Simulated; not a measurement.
**Ca3W2: one candidate of a structure search**

Where does this trial cell of Ca3W2 go when cell and atoms are let free?

Program: an electronic-structure code. Level of theory: DFT PBE, scalar-relativistic, plane waves, PAW. These are calculated values, not measurements.

### Step 1. The starting structure

Symmetry: Pmm2, No. 25, orthorhombic system. Conventional cell: a = 4.267 Å, b = 5.246 Å, c = 6.367 Å, α = 90.00°, β = 90.00°, γ = 90.00°. Ca (site symmetry mm2) has 2 W at 2.14 Å in its first shell of neighbours. Ca (site symmetry mm2) is surrounded by 2 Ca at 2.14 Å. Around W (site symmetry mm2) lie 2 W at 2.62 Å. W (site symmetry mm2) has 2 Ca at 2.14 Å in its first shell of neighbours.

Structure file:

```xyz
5
Lattice="4.2673 0.0000 0.0000 0.0000 5.2460 0.0000 0.0000 0.0000 6.3674" Properties=species:S:1:pos:R:3 pbc="T T T"
Ca    0.0000    0.0000    3.3544
Ca    2.1337    0.0000    0.0057
Ca    0.0000    0.0000    6.2501
W     2.1337    2.6230    3.1369
W     2.1337    0.0000    3.1713
```

A structure generator made this guess: Zr3Cd2 type (Pmmm) distorted into a subgroup (Pmm2, No. 25). Lengths come from tabulated atomic sizes and are only a guess.

### Step 2. Probe: one point on a coarse mesh

The input, input.yaml:

```yaml
crystal:
  lattice:
    - [4.26733086, 0.0, 0.0]
    - [0.0, 5.24601656, 0.0]
    - [0.0, 0.0, 6.36735458]
  atoms:
    - { symbol: Ca, position: [0.0, 0.0, 0.52681378] }
    - { symbol: Ca, position: [0.5, 0.0, 0.00089529] }
    - { symbol: Ca, position: [0.0, 0.0, 0.98158402] }
    - { symbol: W, position: [0.5, 0.5, 0.49265298] }
    - { symbol: W, position: [0.5, 0.0, 0.49805394] }
basis:
  ecutwfc: 420
kpoints:
  mp_grid: { grid: [4, 4, 4] }
hamiltonian:
  xc: pbe
scf:
  occupations: { method: gaussian, width: 0.1 }
  lower_state_search: "off"
output:
  forces: true
  stress: true
  eigenvalues: true
```

On the command line:

```console
$ dft run input.yaml --threads 1 --pin off --max-ram 2560MiB --backend cpu --events-out ev --progress --plain --runs-dir out
```

The log of the run, cut to the lines that bear on the results:

```text
Warning: RAYON_NUM_THREADS=1 ignored (pool sized by the plan → 1); use --threads N
[...]
Pseudopotentials: kind: paw
Pseudopotential: Ca, paw, valence charge 10, recommended cutoff 420 eV (normal), Ca.paw
Pseudopotential: W, paw, valence charge 14, recommended cutoff 420 eV (normal), W.paw
Functional definition: PBE
[...]
Crystal: 5 atoms, lattice volume = 142.543 Å³
Basis set: ecut = 420 eV, 2791 PW (Γ), exchange–correlation on 60×72×90 points (8 copies of the dense FFT grid, shifted against one another)
Bands: 35, of which v1, the nominal top of the filled ones, is band 29 counted from 1 (28 counted from 0)
Symmetry: 4 space group operations
Space group: Pmm2 (ITA 25), of the structure as read, at distance tolerance 5.2e-5 Å
k-points: 27 of 64 (time reversal used)
[...]
SCF iter   1: F=—  HF=-26204.775565 eV  |F-HF|=—  |Δ(HF+E_count)|=         —  Δρ=4.59e-2  dr2=1.46e1  ethr=1.77e-3  ⟨swp⟩=8.3  Hψ=4741  notcnv=0
[...]
SCF iter  12: F=-26203.549010 eV  HF=-26203.549010 eV  |F-HF|=1.26e-8  |Δ(HF+E_count)|=   8.48e-9  Δρ=2.91e-6  dr2=2.08e-8  ethr=1.72e-10  ⟨swp⟩=4.0  Hψ=2844  notcnv=0
[...]
SCF converged after 12 iterations
Free energy (F): -26203.549010 eV
[...]
E sigma→0 (E₀):  -26203.526953 eV
Entropy (-TS):   -0.044114 eV (-8.823 meV/atom)
Fermi energy:    8.434761 eV
[...]
--- Forces (eV/Å), atoms counted from 1 ---
  atom   1  Ca     0.00000000     0.00000000     0.44098923
  atom   2  Ca     0.00000000     0.00000000     0.55441417
  atom   3  Ca     0.00000000     0.00000000     0.35798658
  atom   4  W      0.00000000    -0.00000000    -0.09571371
  atom   5  W      0.00000000    -0.00000000    -1.25777558
[...]
--- Stress (GPa, compression-positive) ---
       47.888176      -0.000000      -0.000000
       -0.000000     -13.357052      -0.000000
       -0.000000      -0.000000      -4.107212
  P = ⅓ Tr σ = 10.1413 GPa (101.413 kbar)
--- Band table (eV; the first three rows and the last of 27) ---
[...]
```

Wall time 24 s (1 thread of Intel Xeon at 2.50GHz (Skylake/Cascade Lake), shared host); peak memory 0.41 GiB.

From the probe: pressure 10.1 GPa, largest force 1.26 eV/Å, gap on this mesh none (metal). A cheap, loose relaxation comes first.

### Step 3. Rough relaxation on the coarse mesh

Edit input.yaml of step 2 so:

```diff
@@ -24 +24,6 @@
   eigenvalues: true
+relax:
+  adjacent_minimum: "off"
+  f_tol: 0.04
+  max_steps: 70
+  cell: { stress_tol: 0.4 }
```

On the command line:

```console
$ dft run input.yaml --threads 1 --pin off --max-ram 2560MiB --backend cpu --events-out ev --progress --plain --runs-dir out
```

The log of the run:

```text
Warning: RAYON_NUM_THREADS=1 ignored (pool sized by the plan → 1); use --threads N
Engine: dft, x86_64-unknown-linux-gnu
[... 4 set-up lines as earlier in the session ...]
  parameter kappa = 0.804
  parameter beta = 0.06672455060314922
  exchange = pbe_x(kappa = kappa, mu = beta*pi^2/3)
  correlation = pbe_c(beta = beta)
Crystal: 5 atoms, lattice volume = 142.543 Å³
Basis set: ecut = 420 eV, 2791 PW (Γ), exchange–correlation on 60×72×90 points (8 copies of the dense FFT grid, shifted against one another)
Bands: 35, of which v1, the nominal top of the filled ones, is band 29 counted from 1 (28 counted from 0)
[... 2 set-up lines as earlier in the session ...]
k-points: 27 of 64 (time reversal used)
Non-local potential: Ca, projectors of the file, l = 0: 3, l = 1: 2, l = 2: 2
Non-local potential: W, projectors of the file, l = 0: 3, l = 1: 2, l = 2: 2, l = 3: 1
PAW form: soft (Blöchl's): semilocal exchange-correlation on the pseudo side does not see the compensation charge
PAW one-centre angular grid: Ca, 110 points (default); XC on 64 Gauss nodes
PAW one-centre angular grid: W, 590 points (default); XC on 64 Gauss nodes
Initial density: superposition of atomic densities (neutral atoms: chi_scale 0, normalization atom), corrected by the library's trained network
Initial wavefunctions: pseudopotential atomic-orbital guess
Functional: x = pbe(κ = 0.804, μ = 0.2195149727645171), c = pbe(β = 0.06672455060314922)
SCF iter   1: F=—  HF=-26204.775565 eV  |F-HF|=—  |Δ(HF+E_count)|=         —  Δρ=4.59e-2  dr2=1.46e1  ethr=1.77e-3  ⟨swp⟩=8.3  Hψ=4741  notcnv=0
preconditioner: auto → LDOS  [metal: Δε(μ)=0.012 eV  Ē_g=2.911 eV  σ=0.100 eV  W_gap=0.07  n_scr=32 (ndim 8)  ℏωp=13.2 eV  f_vac=0.078  D(μ)=4.89/eV (n_scr^D=38)  β→1.0]
SCF iter   2: F=—  HF=-26205.141516 eV  |F-HF|=—  |Δ(HF+E_count)|=   3.66e-1  Δρ=6.64e-2  dr2=2.87e1  ethr=1.77e-3  ⟨swp⟩=3.8  Hψ=2285  notcnv=0  defer=18
SCF iter   3: F=—  HF=-26203.676161 eV  |F-HF|=—  |Δ(HF+E_count)|=    1.47e0  Δρ=2.12e-2  dr2=2.26e0  ethr=1.77e-3  ⟨swp⟩=3.1  Hψ=1701  notcnv=0  defer=26
SCF iter   4: F=—  HF=-26203.579722 eV  |F-HF|=—  |Δ(HF+E_count)|=   9.64e-2  Δρ=1.11e-2  dr2=1.69e-1  ethr=1.77e-3  ⟨swp⟩=2.1  Hψ=1309  notcnv=0  defer=25
SCF iter   5: F=—  HF=-26203.548154 eV  |F-HF|=—  |Δ(HF+E_count)|=   3.16e-2  Δρ=2.17e-3  dr2=1.43e-2  ethr=2.92e-4  ⟨swp⟩=2.0  Hψ=1322  notcnv=0  defer=25
SCF iter   6: F=—  HF=-26203.548134 eV  |F-HF|=—  |Δ(HF+E_count)|=   2.02e-5  Δρ=1.11e-3  dr2=4.20e-3  ethr=2.47e-5  ⟨swp⟩=2.0  Hψ=1052  notcnv=0  defer=24
SCF iter   7: F=—  HF=-26203.548025 eV  |F-HF|=—  |Δ(HF+E_count)|=   1.09e-4  Δρ=3.50e-4  dr2=2.43e-4  ethr=7.24e-6  ⟨swp⟩=1.6  Hψ=975  notcnv=0  defer=24
SCF iter   8: F=—  HF=-26203.548010 eV  |F-HF|=—  |Δ(HF+E_count)|=   1.53e-5  Δρ=1.22e-4  dr2=3.22e-5  ethr=4.20e-7  ⟨swp⟩=2.0  Hψ=1139  notcnv=0  defer=24
SCF iter   9: F=—  HF=-26203.549009 eV  |F-HF|=—  |Δ(HF+E_count)|=   9.99e-4  Δρ=5.17e-5  dr2=6.00e-6  ethr=5.55e-8  ⟨swp⟩=2.0  Hψ=1634  notcnv=0  defer=24
SCF iter  10: F=—  HF=-26203.549010 eV  |F-HF|=—  |Δ(HF+E_count)|=   8.44e-7  Δρ=1.79e-5  dr2=6.45e-7  ethr=1.03e-8  ⟨swp⟩=2.0  Hψ=1090  notcnv=0  defer=24
SCF iter  11: F=—  HF=-26203.549010 eV  |F-HF|=—  |Δ(HF+E_count)|=   7.77e-9  Δρ=7.46e-6  dr2=1.83e-7  ethr=1.72e-10  ⟨swp⟩=9.8  Hψ=4454  notcnv=0
SCF iter  12: F=-26203.549010 eV  HF=-26203.549010 eV  |F-HF|=1.26e-8  |Δ(HF+E_count)|=   8.45e-9  Δρ=2.91e-6  dr2=2.08e-8  ethr=1.72e-10  ⟨swp⟩=4.0  Hψ=2844  notcnv=0
SCF 1 converged in 12 iterations: F = -26203.549010 eV  dr2 = 2.08e-8
relax step   1: F+E_penalty+E_count = -26203.54900990 eV  Δ(F+E_penalty+E_count) = +0.000e0 eV  max|allowed force component| = 1.258e0 eV/Å  Δτ_max = 0.0000 Å  P = +10.141 GPa  Ω = 142.543 Å³  (12 SCF iters, dr2 threshold 1.00e-7 eV, accepted)
[... from here on, the SCF cycles and remarks between the steps are left out ...]
relax step   2: F+E_penalty+E_count = -26205.70013130 eV  Δ(F+E_penalty+E_count) = -2.151e0 eV  max|allowed force component| = 8.937e-1 eV/Å  Δτ_max = 0.0419 Å  P = +7.486 GPa  Ω = 145.303 Å³  energy of the carried Pulay correction = -3.223e-4 eV  (9 SCF iters, dr2 threshold 5.00e-7 eV, accepted)
relax step   3: F+E_penalty+E_count = -26207.40576690 eV  Δ(F+E_penalty+E_count) = -1.706e0 eV  max|allowed force component| = 5.223e-1 eV/Å  Δτ_max = 0.0320 Å  P = +6.140 GPa  Ω = 147.776 Å³  energy of the carried Pulay correction = -6.059e-4 eV  (10 SCF iters, dr2 threshold 5.00e-7 eV, accepted)
relax step   4: F+E_penalty+E_count = -26208.85380039 eV  Δ(F+E_penalty+E_count) = -1.448e0 eV  max|allowed force component| = 5.624e-1 eV/Å  Δτ_max = 0.0346 Å  P = +5.446 GPa  Ω = 150.147 Å³  energy of the carried Pulay correction = -8.733e-4 eV  (10 SCF iters, dr2 threshold 5.00e-7 eV, accepted)
relax step   5: F+E_penalty+E_count = -26210.14147059 eV  Δ(F+E_penalty+E_count) = -1.288e0 eV  max|allowed force component| = 6.592e-1 eV/Å  Δτ_max = 0.0447 Å  P = +4.621 GPa  Ω = 152.205 Å³  energy of the carried Pulay correction = -1.102e-3 eV  (8 SCF iters, dr2 threshold 5.00e-7 eV, accepted)
relax step   6: F+E_penalty+E_count = -26211.17582170 eV  Δ(F+E_penalty+E_count) = -1.034e0 eV  max|allowed force component| = 5.311e-1 eV/Å  Δτ_max = 0.0769 Å  P = +4.212 GPa  Ω = 153.780 Å³  energy of the carried Pulay correction = -1.275e-3 eV  (8 SCF iters, dr2 threshold 5.00e-7 eV, accepted)
relax step   7: F+E_penalty+E_count = -26211.79031186 eV  Δ(F+E_penalty+E_count) = -6.145e-1 eV  max|allowed force component| = 4.403e-1 eV/Å  Δτ_max = 0.0715 Å  P = +2.937 GPa  Ω = 157.392 Å³  energy of the carried Pulay correction = -1.664e-3 eV  (8 SCF iters, dr2 threshold 5.00e-7 eV, accepted)
relax step   8: F+E_penalty+E_count = -26212.19287563 eV  Δ(F+E_penalty+E_count) = -4.026e-1 eV  max|allowed force component| = 4.925e-1 eV/Å  Δτ_max = 0.1661 Å  P = +1.019 GPa  Ω = 162.452 Å³  energy of the carried Pulay correction = -2.194e-3 eV  (8 SCF iters, dr2 threshold 5.00e-7 eV, accepted)
relax step   9: F+E_penalty+E_count = -26212.55090638 eV  Δ(F+E_penalty+E_count) = -3.580e-1 eV  max|allowed force component| = 7.922e-1 eV/Å  Δτ_max = 0.2000 Å  P = +0.236 GPa  Ω = 164.444 Å³  energy of the carried Pulay correction = -2.398e-3 eV  (8 SCF iters, dr2 threshold 5.00e-7 eV, accepted)
relax step  10: F+E_penalty+E_count = -26212.92526195 eV  Δ(F+E_penalty+E_count) = -3.744e-1 eV  max|allowed force component| = 7.449e-1 eV/Å  Δτ_max = 0.1957 Å  P = -0.400 GPa  Ω = 166.406 Å³  energy of the carried Pulay correction = -2.597e-3 eV  (7 SCF iters, dr2 threshold 5.00e-7 eV, accepted)
relax step  11: F+E_penalty+E_count = -26213.35841658 eV  Δ(F+E_penalty+E_count) = -4.332e-1 eV  max|allowed force component| = 5.544e-1 eV/Å  Δτ_max = 0.1956 Å  P = -0.502 GPa  Ω = 167.808 Å³  energy of the carried Pulay correction = -2.737e-3 eV  (7 SCF iters, dr2 threshold 5.00e-7 eV, accepted)
relax step  12: F+E_penalty+E_count = -26213.69218909 eV  Δ(F+E_penalty+E_count) = -3.338e-1 eV  max|allowed force component| = 1.944e-1 eV/Å  Δτ_max = 0.1918 Å  P = -0.332 GPa  Ω = 169.240 Å³  energy of the carried Pulay correction = -2.879e-3 eV  (8 SCF iters, dr2 threshold 5.00e-7 eV, accepted)
relax step  13: F+E_penalty+E_count = -26213.82700374 eV  Δ(F+E_penalty+E_count) = -1.348e-1 eV  max|allowed force component| = 1.744e-1 eV/Å  Δτ_max = 0.0747 Å  P = +0.039 GPa  Ω = 171.897 Å³  energy of the carried Pulay correction = -3.139e-3 eV  (7 SCF iters, dr2 threshold 5.00e-7 eV, accepted)
relax step  14: F+E_penalty+E_count = -26213.80117750 eV  Δ(F+E_penalty+E_count) = +2.583e-2 eV  max|allowed force component| = 4.171e-1 eV/Å  Δτ_max = 0.0941 Å  P = -0.277 GPa  Ω = 175.993 Å³  energy of the carried Pulay correction = -3.531e-3 eV  (7 SCF iters, dr2 threshold 5.00e-7 eV, rejected (line search))
relax step  15: F+E_penalty+E_count = -26213.83035318 eV  Δ(F+E_penalty+E_count) = -3.349e-3 eV  max|allowed force component| = 1.758e-1 eV/Å  Δτ_max = 0.0309 Å  P = +0.015 GPa  Ω = 172.657 Å³  energy of the carried Pulay correction = -3.213e-3 eV  (10 SCF iters, accepted)
relax step  16: F+E_penalty+E_count = -26213.83339228 eV  Δ(F+E_penalty+E_count) = -3.039e-3 eV  max|allowed force component| = 6.449e-2 eV/Å  Δτ_max = 0.0343 Å  P = +0.018 GPa  Ω = 173.292 Å³  energy of the carried Pulay correction = -3.274e-3 eV  (7 SCF iters, dr2 threshold 5.00e-7 eV, accepted)
relax step  17: F+E_penalty+E_count = -26213.83414141 eV  Δ(F+E_penalty+E_count) = -7.491e-4 eV  max|allowed force component| = 1.713e-2 eV/Å  Δτ_max = 0.0083 Å  P = -0.007 GPa  Ω = 173.072 Å³  energy of the carried Pulay correction = -3.253e-3 eV  (6 SCF iters, dr2 threshold 2.60e-7 eV, accepted)
relax step  18: F+E_penalty+E_count = -26213.93261765 eV  Δ(F+E_penalty+E_count) = -9.848e-2 eV  max|allowed force component| = 6.587e-3 eV/Å  Δτ_max = 0.0000 Å  P = +0.810 GPa  Ω = 173.072 Å³  stress off target by 2.13e0 GPa  SCF on the basis re-selected at this cell (its energy is not comparable with the rows above)  (7 SCF iters)
relax step  19: F+E_penalty+E_count = -26213.96252832 eV  Δ(F+E_penalty+E_count) = -2.991e-2 eV  max|allowed force component| = 2.341e-2 eV/Å  Δτ_max = 0.0056 Å  P = +0.169 GPa  Ω = 176.155 Å³  energy of the carried Pulay correction = -2.870e-4 eV  (6 SCF iters, dr2 threshold 5.00e-7 eV, accepted)
relax step  20: F+E_penalty+E_count = -26213.96598360 eV  Δ(F+E_penalty+E_count) = -3.455e-3 eV  max|allowed force component| = 6.790e-2 eV/Å  Δτ_max = 0.0164 Å  P = -0.043 GPa  Ω = 177.155 Å³  energy of the carried Pulay correction = -3.829e-4 eV  (6 SCF iters, dr2 threshold 5.00e-7 eV, accepted)
relax step  21: F+E_penalty+E_count = -26213.96730730 eV  Δ(F+E_penalty+E_count) = -1.324e-3 eV  max|allowed force component| = 7.729e-3 eV/Å  Δτ_max = 0.0153 Å  P = -0.015 GPa  Ω = 176.918 Å³  energy of the carried Pulay correction = -3.600e-4 eV  (6 SCF iters, dr2 threshold 2.88e-7 eV, accepted)
relax step  22: F+E_penalty+E_count = -26213.96768243 eV  Δ(F+E_penalty+E_count) = -3.751e-4 eV  max|allowed force component| = 7.713e-3 eV/Å  Δτ_max = 0.0000 Å  P = -0.016 GPa  Ω = 176.918 Å³  stress off target by 4.34e-2 GPa  SCF on the basis re-selected at this cell (its energy is not comparable with the rows above)  (6 SCF iters)
basis re-selected at this cell: Δ(F+E_penalty+E_count) = -3.751e-4 eV, ΔP = -0.001 GPa vs the last step (what re-selecting the basis moved, of the pressure what is left beyond the Pulay correction that the steps carried, after the strain that the cell walked since its last selection, with what the two solves' SCF thresholds leave and, on support functions, any second-order correction that the steps lacked; it is no measure of the basis error at this ecutwfc). This SCF's stress stands 4.34e-2 GPa from its target on what of the cell is left free (relax.cell.stress_tol is 4.00e-1 GPa) and its largest allowed force component is 7.71e-3 eV/Å (relax.f_tol is 4.00e-2 eV/Å): within both
SCF converged after 6 iterations
Free energy (F): -26213.967682 eV
Harris-Foulkes:  -26213.967682 eV  (|F-HF|=7.28e-11)
Internal energy: -26213.934922 eV  (E = F + TS)
E sigma→0 (E₀):  -26213.951302 eV
Entropy (-TS):   -0.032760 eV (-6.552 meV/atom)
Fermi energy:    6.805872 eV
--- Per-component energies (eV) ---
  E_band       = -1043.142469
  E_kinetic    = 1723.876871
  E_local      = -6142.839090  (includes V_loc(G=0)·N_el)
  E_nonlocal   = 200.826108
  E_hartree    = 2299.903035
  E_xc         = -936.904945
  E_vxc        = -979.749577  (∫ρ·V_xc dr)
  E_paw        = -19701.543596  (= ΣΔE_a)
  E_vpaw       = -445.062891  (= ΣTr[D̂ρ^β])
  E_aug_tail   = -0.000137  (compensation charges beyond the density's cutoff)
  E_ewald      = -3657.253168
  E_smearing   = -0.032760  (= −TS)
  E_closure    = -0.000000  (closes the sum)
  Σ components = -26213.967682   (vs F -26213.967682, Δ=0.00e0)
--- Forces (eV/Å), atoms counted from 1 ---
  atom   1  Ca     0.00000000     0.00000000    -0.00693493
  atom   2  Ca     0.00000000    -0.00000000     0.00771294
  atom   3  Ca     0.00000000     0.00000000     0.00089842
  atom   4  W      0.00000000     0.00000000    -0.00350286
  atom   5  W      0.00000000     0.00000000     0.00182856
  max |Σ_I F_I| component: 2.12e-6 eV/Å
--- Stress (GPa, compression-positive) ---
       -0.004697      -0.000000       0.000000
       -0.000000      -0.043366      -0.000000
        0.000000      -0.000000       0.000956
  P = ⅓ Tr σ = -0.0157 GPa (-0.157 kbar)
--- Band table (eV; the first three rows and the last of 27) ---
  k-point 0: bands = ["-67.1083", "-66.3944", "-35.0144", "-34.7610", "-34.5037", "-32.8853", "-31.3864", "-31.3278", "-30.6425", "-30.6255", "-29.3865", "-16.1545", "-16.0200", "-15.9890", "-15.8992", "-15.7789", "-15.6866", "-15.5065", "-15.4968", "-15.4435", "1.3980", "3.1076", "3.5363", "3.8706", "5.0977", "5.7116", "5.7868", "6.1441", "6.8569", "7.3372", "7.8753", "8.0305", "8.3532", "8.8140", "8.8993"]
[... 3 lines left out ...]
--- Relaxed structure (20 steps of the walk, 19 accepted, 2 SCFs on fresh bases) ---
  F+E_penalty+E_count = -26213.96768243 eV   max|allowed force component| = 7.713e-3 eV/Å   (the final SCF, on the basis selected at the relaxed cell)
  cell:  # Å, volume = 176.9182 Å³
    - [5.6041576473239, -8.495890225250896e-33, -2.989294708884575e-33]
    - [-1.0444369624906077e-32, 4.587185735941847, -1.3034265475079555e-17]
    - [-4.4603758133687254e-33, -1.5820344640635996e-17, 6.882016748486506]
  atoms:
    - { symbol: Ca, position: [-8.552847072295026e-50, 5.8886617489759175e-18, 0.6142128872639502] }
    - { symbol: Ca, position: [0.5000000000000001, -8.124351066255733e-18, -0.119685762293105] }
    - { symbol: Ca, position: [-1.7105694144590052e-49, 1.3098522516023254e-17, 1.1759913782722378] }
    - { symbol: W, position: [0.5000000000000001, 0.5, 0.4347457489213876] }
    - { symbol: W, position: [0.5000000000000001, -6.961236176568974e-18, 0.3947357578355298] }
```

It took 8.2 min on 1 thread of Intel Xeon at 2.50GHz (Skylake/Cascade Lake), shared host; peak memory 0.47 GiB.

Step by step:

```csv
step,E - E(step 1) (eV/cell),largest force component (eV/Å),pressure (GPa),volume (Å³)
1,0.0000,1.2578,10.14,142.54
2,-2.1511,0.8937,7.49,145.30
3,-3.8568,0.5223,6.14,147.78
4,-5.3048,0.5624,5.45,150.15
5,-6.5925,0.6592,4.62,152.20
6,-7.6268,0.5311,4.21,153.78
7,-8.2413,0.4403,2.94,157.39
8,-8.6439,0.4925,1.02,162.45
9,-9.0019,0.7922,0.24,164.44
10,-9.3763,0.7449,-0.40,166.41
11,-9.8094,0.5544,-0.50,167.81
12,-10.1432,0.1944,-0.33,169.24
13,-10.2780,0.1744,0.04,171.90
14,-10.2522,0.4171,-0.28,175.99
15,-10.2813,0.1758,0.02,172.66
16,-10.2844,0.0645,0.02,173.29
17,-10.2851,0.0171,-0.01,173.07
18,-10.3836,0.0066,0.81,173.07
19,-10.4135,0.0234,0.17,176.16
20,-10.4170,0.0679,-0.04,177.15
21,-10.4183,0.0077,-0.01,176.92
22,-10.4187,0.0077,-0.02,176.92
```

Step 1 is the start. Steps 18, 22 each repeat the geometry before them on a plane-wave basis chosen anew, so the energy can jump there without any move. Step 14 was tried and not accepted.

|  | before | after | change |
| --- | --- | --- | --- |
| a (Å) | 4.267 | 5.604 | +31.3 % |
| b (Å) | 5.246 | 4.587 | -12.6 % |
| c (Å) | 6.367 | 6.882 | +8.1 % |
| volume (Å³/atom) | 28.51 | 35.38 | +24.1 % |
| shortest distance (Å) | 2.137 | 2.310 | +8.1 % |
| space group (0.01 Å) | Pmm2 | Pmm2 | same |

Forces and stress were held to the start's 4 operations: a distortion of lower symmetry was not tested.

[end of part 1 of 2]
